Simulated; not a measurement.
# CaRu7: one candidate of a structure search

Where does this trial cell of CaRu7 go when cell and atoms are let free?

Computed with an electronic-structure code (DFT PBE, scalar-relativistic, plane waves, PAW, unless a step's input says otherwise).

## Step 1: The system as given

The structure is hexagonal, space group P6/mmm (No. 191). Conventional cell: a = 5.866 Å, b = 5.866 Å, c = 4.679 Å, α = 90.00°, β = 90.00°, γ = 120.00°. Around Ca (site symmetry 6/mmm) lie 2 Ru at 2.34 Å. Ru (site symmetry mm2) is surrounded by 2 Ru at 1.90 Å. Ru (site symmetry 6/mmm) is surrounded by 6 Ru at 2.29 Å and 2 Ca at 2.34 Å.

As a file:

```
Ca Ru
1.0
     5.86576    0.00000    0.00000
    -2.93288    5.07990    0.00000
     0.00000    0.00000    4.67885
Ca Ru
1 7
Cartesian
  0.0000 0.0000 2.3394
  3.8823 1.1451 0.0000
  2.9329 2.7896 0.0000
  1.9834 1.1451 0.0000
  -0.9494 3.9348 0.0000
  0.0000 2.2903 0.0000
  0.9494 3.9348 0.0000
  0.0000 0.0000 0.0000
```

Recipe of the guess: random cell by space group and Wyckoff sites (P6/mmm, No. 191). The dimensions are guesses.

## Step 2: The guess as it stands, on a coarse mesh

File input.yaml:

```yaml
crystal:
  lattice:
    - [5.86576488, 0.0, 0.0]
    - [-2.93288244, 5.0799014, 0.0]
    - [0.0, 0.0, 4.67885301]
  atoms:
    - { symbol: Ca, position: [0.0, 0.0, 0.5] }
    - { symbol: Ru, position: [0.77457389, 0.22542611, 0.0] }
    - { symbol: Ru, position: [0.77457389, 0.54914778, 0.0] }
    - { symbol: Ru, position: [0.45085222, 0.22542611, 0.0] }
    - { symbol: Ru, position: [0.22542611, 0.77457389, 0.0] }
    - { symbol: Ru, position: [0.22542611, 0.45085222, 0.0] }
    - { symbol: Ru, position: [0.54914778, 0.77457389, 0.0] }
    - { symbol: Ru, position: [0.0, 0.0, 0.0] }
basis:
  ecutwfc: 420
kpoints:
  mp_grid: { grid: [3, 3, 4] }
hamiltonian:
  xc: pbe
scf:
  occupations: { method: gaussian, width: 0.1 }
  lower_state_search: "off"
output:
  forces: true
  stress: true
  eigenvalues: true
```

Run with:

```
$ dft run input.yaml --threads 1 --pin off --max-ram 2560MiB --backend cpu --events-out ev --progress --plain --runs-dir out
```

What it wrote (excerpt; [...] marks lines left out):

```text
Warning: RAYON_NUM_THREADS=1 ignored (pool sized by the plan → 1); use --threads N
[...]
Pseudopotentials: kind: paw
Pseudopotential: Ca, paw, valence charge 10, recommended cutoff 420 eV (normal), Ca.paw
Pseudopotential: Ru, paw, valence charge 16, recommended cutoff 420 eV (normal), Ru.paw
Functional definition: PBE
[...]
Crystal: 8 atoms, lattice volume = 139.418 Å³
Basis set: ecut = 420 eV, 2739 PW (Γ), exchange–correlation on 80×80×64 points (8 copies of the dense FFT grid, shifted against one another)
Bands: 74, of which v1, the nominal top of the filled ones, is band 61 counted from 1 (60 counted from 0)
Symmetry: 24 space group operations
Space group: P6/mmm (ITA 191), of the structure as read, at distance tolerance 5.2e-5 Å
[...]
Entropy (-TS):   -0.052158 eV (-6.520 meV/atom)
Fermi energy:    17.121037 eV
[...]
--- Forces (eV/Å), atoms counted from 1 ---
  atom   1  Ca     0.00000000    -0.00000000     0.00000000
  atom   2  Ru    20.82980954   -12.02609614     0.00000000
  atom   3  Ru     0.00000000    24.05219229     0.00000000
  atom   4  Ru   -20.82980954   -12.02609614     0.00000000
  atom   5  Ru   -20.82980954    12.02609614     0.00000000
  atom   6  Ru     0.00000000   -24.05219229     0.00000000
  atom   7  Ru    20.82980954    12.02609614     0.00000000
  atom   8  Ru     0.00000000     0.00000000     0.00000000
[...]
--- Stress (GPa, compression-positive) ---
      189.943412       0.000000       0.000000
        0.000000     189.943412       0.000000
        0.000000       0.000000      23.360922
  P = ⅓ Tr σ = 134.4159 GPa (1344.159 kbar)
--- Band table (eV; the first three rows and the last of 9) ---
[...]
```

Wall time 5.5 s (1 thread of Intel Xeon at 2.70GHz, shared host); peak memory 0.44 GiB.

The probe gives pressure 134.4 GPa, largest force 24.05 eV/Å, gap on this mesh none (metal). A guess like this is first relaxed loosely on the coarse mesh.

(Part 1 of 3 ends here.)
